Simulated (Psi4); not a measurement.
# [BF4]− (tetrafluoroborate): M06-L/aug-cc-pVDZ

What is the vertical ionisation energy of [BF4]− (tetrafluoroborate) at M06-L/aug-cc-pVDZ? 

Program for the calculation: Psi4 1.11.

1 further run of the same task is left out (set aside as unsound or not needed).

## (1) The system as given

[BF4]−: 5 atoms, total charge -1, spin state singlet. SMILES: `F[B-](F)(F)F`. Geometry: relaxed at PBE0-D4/def2-TZVPD.

Bond lengths: F1–B2 1.406 Å, B2–F3 1.406 Å, B2–F4 1.406 Å, B2–F5 1.406 Å. Angles: F1–B2–F3 109.5°, F1–B2–F4 109.5°, F1–B2–F5 109.5°, F3–B2–F4 109.5°, F3–B2–F5 109.5°, F4–B2–F5 109.5°.

## (2) Energy and forces at M06-L/aug-cc-pVDZ

job.inp

```
memory 2200 mb

molecule geom {
  -1 1
  F
  B 1 1.405636
  F 2 1.405808 1 109.47353
  F 2 1.405852 1 109.47628 3 119.99852
  F 2 1.405856 1 109.47667 3 -120.00072
  units angstrom
  symmetry c1
}

set {
  basis aug-cc-pVDZ
  puream true
  e_convergence 1e-09
  d_convergence 1e-08
  scf_type pk
  dft_radial_points 99
  dft_spherical_points 590
}

e_tot, wfn = gradient("m06-l", return_wfn=True)
print_variables()
```

Launch:

```console
$ psi4 -i job.inp -o job.out -n 1
```

job.out:

```text
[...]
  Running in c1 symmetry.
[...]
  Nuclear repulsion =  179.786651937068939
[...]
  Multiplicity = 1
[...]
  Nalpha       = 21
  Nbeta        = 21
[...]
    Number of basis functions: 115
[...]
   @RKS iter   1:  -424.29629194393851   -6.33378e-01   7.19946e-03 ADIIS/DIIS
[...]
   @RKS iter  10:  -424.52245966356207   -1.47793e-12   1.51745e-09 DIIS
[...]
    Orbital Energies [Eh]
    ---------------------
    Doubly Occupied:
       1A    -24.265081     2A    -24.265047     3A    -24.265036
       4A    -24.265022     5A     -6.550942     6A     -0.974487
       7A     -0.924554     8A     -0.924496     9A     -0.924483
      10A     -0.309285    11A     -0.248569    12A     -0.248540
      13A     -0.248534    14A     -0.159041    15A     -0.159035
      16A     -0.140670    17A     -0.140661    18A     -0.140660
      19A     -0.107420    20A     -0.107410    21A     -0.107400
[...]
  @RKS Final Energy:  -424.52245966356207
   => Energetics <=
    Nuclear Repulsion Energy =            179.7866519370689389
    One-Electron Energy =                -959.9169960370057879
    Two-Electron Energy =                 401.9029220923261505
    DFT Exchange-Correlation Energy =     -46.2950376559514325
    Empirical Dispersion Energy =           0.0000000000000000
    VV10 Nonlocal Energy =                  0.0000000000000000
    Total Energy =                       -424.5224596635620742
[...]
 Multipole Moments:
 ------------------------------------------------------------------------------------
     Multipole            Electronic (a.u.)      Nuclear  (a.u.)        Total (a.u.)
 ------------------------------------------------------------------------------------
 L = 1.  Multiply by 2.5417464519 to convert [e a0] to [Debye]
 Dipole X            :          0.0000651            0.0000022            0.0000673
 Dipole Y            :         -0.0000730            0.0000004           -0.0000726
 Dipole Z            :         -0.0005085            0.0000444           -0.0004642
 Magnitude           :                                                    0.0004746
[...]
  -Total Gradient:
     Atom            X                  Y                   Z
    ------   -----------------  -----------------  -----------------
       1        0.000008616506    -0.000006455272     0.009850639474
       2        0.000005525470    -0.000012850511    -0.000105449425
       3       -0.000023829946     0.009208654986    -0.003251803510
       4       -0.007926192616    -0.004632217454    -0.003271719331
       5        0.007968981511    -0.004620418802    -0.003211318022
[...]
```

It took 83 s on 1 thread of Intel Xeon Platinum 8259CL at 2.50GHz (Skylake/Cascade Lake), shared host; peak memory 0.79 GiB.

## (3) Doublet neutral BF4: the energy at UM06-L/aug-cc-pVDZ

input.in

```
memory 2200 MB

molecule system {
  0 2
  F     -0.057100    -0.040200     1.404000
  B      0.000000     0.000000     0.000100
  F      0.948900    -0.931000    -0.457200
  F     -1.262500    -0.319100    -0.529700
  F      0.370700     1.290300    -0.417200
  symmetry c1
  no_reorient
  no_com
}

set globals {
  reference uks
  puream true
  e_convergence 1e-09
  d_convergence 1e-08
  scf_type pk
  dft_radial_points 99
  dft_spherical_points 590
  maxiter 100
}

e_tot, wfn = energy('m06-l/aug-cc-pVDZ', return_wfn=True)
oeprop(wfn, 'LOWDIN_CHARGES', 'MULLIKEN_CHARGES', 'DIPOLE')
```

Launch:

```console
$ psi4 input.in input.out -n 1
```

input.out, cut to the lines that bear on the results:

```text
[...]
  Running in c1 symmetry.
[...]
  Nuclear repulsion =  179.786669064899513
[...]
  Multiplicity = 2
[...]
  Nalpha       = 21
  Nbeta        = 20
[...]
    Number of basis functions: 115
[...]
   @UKS iter   1:  -424.18058246244948   -5.17668e-01   4.72543e-03 ADIIS/DIIS
[...]
   @UKS iter  30:  -424.27816928631756   -2.04636e-12   6.81596e-09 DIIS
[...]
   @S^2 Observed:                7.534258740E-01
[...]
  @UKS Final Energy:  -424.27816928631756
   => Energetics <=
    Nuclear Repulsion Energy =            179.7866690648995132
    One-Electron Energy =                -947.3812672021001617
    Two-Electron Energy =                 389.1486070582005254
    DFT Exchange-Correlation Energy =     -45.8321782073174973
    Empirical Dispersion Energy =           0.0000000000000000
    VV10 Nonlocal Energy =                  0.0000000000000000
    Total Energy =                       -424.2781692863175635
[...]
 Multipole Moments:
 ------------------------------------------------------------------------------------
     Multipole            Electronic (a.u.)      Nuclear  (a.u.)        Total (a.u.)
 ------------------------------------------------------------------------------------
 L = 1.  Multiply by 2.5417464519 to convert [e a0] to [Debye]
 Dipole X            :         -0.0000875           -0.0000000           -0.0000875
 Dipole Y            :          0.0000212            0.0000000            0.0000212
 Dipole Z            :          0.0006685           -0.0007559           -0.0000874
 Magnitude           :                                                    0.0001255
[...]
  Mulliken Charges: (a.u.)
   Center  Symbol    Alpha    Beta     Spin     Total
       1     F     4.81991  4.53825  0.28166 -0.35817
       2     B     1.71981  1.84735 -0.12754  1.43284
       3     F     4.82009  4.53819  0.28190 -0.35827
       4     F     4.82010  4.53811  0.28200 -0.35821
       5     F     4.82009  4.53810  0.28199 -0.35820
   Total alpha = 21.00000, Total beta = 20.00000, Total charge =  0.00000
  Lowdin Charges: (a.u.)
   Center  Symbol    Alpha    Beta     Spin     Total
       1     F     4.56912  4.30389  0.26523  0.12700
[...]
```

It took 3.3 min on 1 thread of Intel Xeon Platinum 8259CL at 2.50GHz (Skylake/Cascade Lake), shared host; peak memory 0.79 GiB.

## (4) Summary of results

Level: M06-L/aug-cc-pVDZ.

```
                                                             quantity          value
                                         singlet [BF4]−: total energy  -424.52246 Eh
                                          singlet [BF4]−: HOMO energy       -2.92 eV
                                          singlet [BF4]−: LUMO energy        4.17 eV
singlet [BF4]−: HOMO–LUMO gap (to an unbound level, set by the basis)        7.09 eV
                             singlet [BF4]−: largest force on an atom     0.507 eV/Å
                                    doublet neutral BF4: total energy  -424.27817 Eh
                                   doublet neutral BF4: dipole moment         0.00 D
              doublet neutral BF4: HOMO energy (highest over α and β)      -10.68 eV
               doublet neutral BF4: LUMO energy (lowest over α and β)      -10.38 eV
                                            doublet neutral BF4: ⟨S²⟩          0.753
                  vertical detachment energy (to the doublet neutral)       6.647 eV
```

In words: The vertical ionisation energy comes to 6.65 eV (641 kJ/mol). The largest force (singlet [BF4]−) is 0.51 eV/Å: the shape isn't a stationary point for this species at this level. The negative HOMO energy of the first species, 2.92 eV, lies 3.72 eV below that difference.
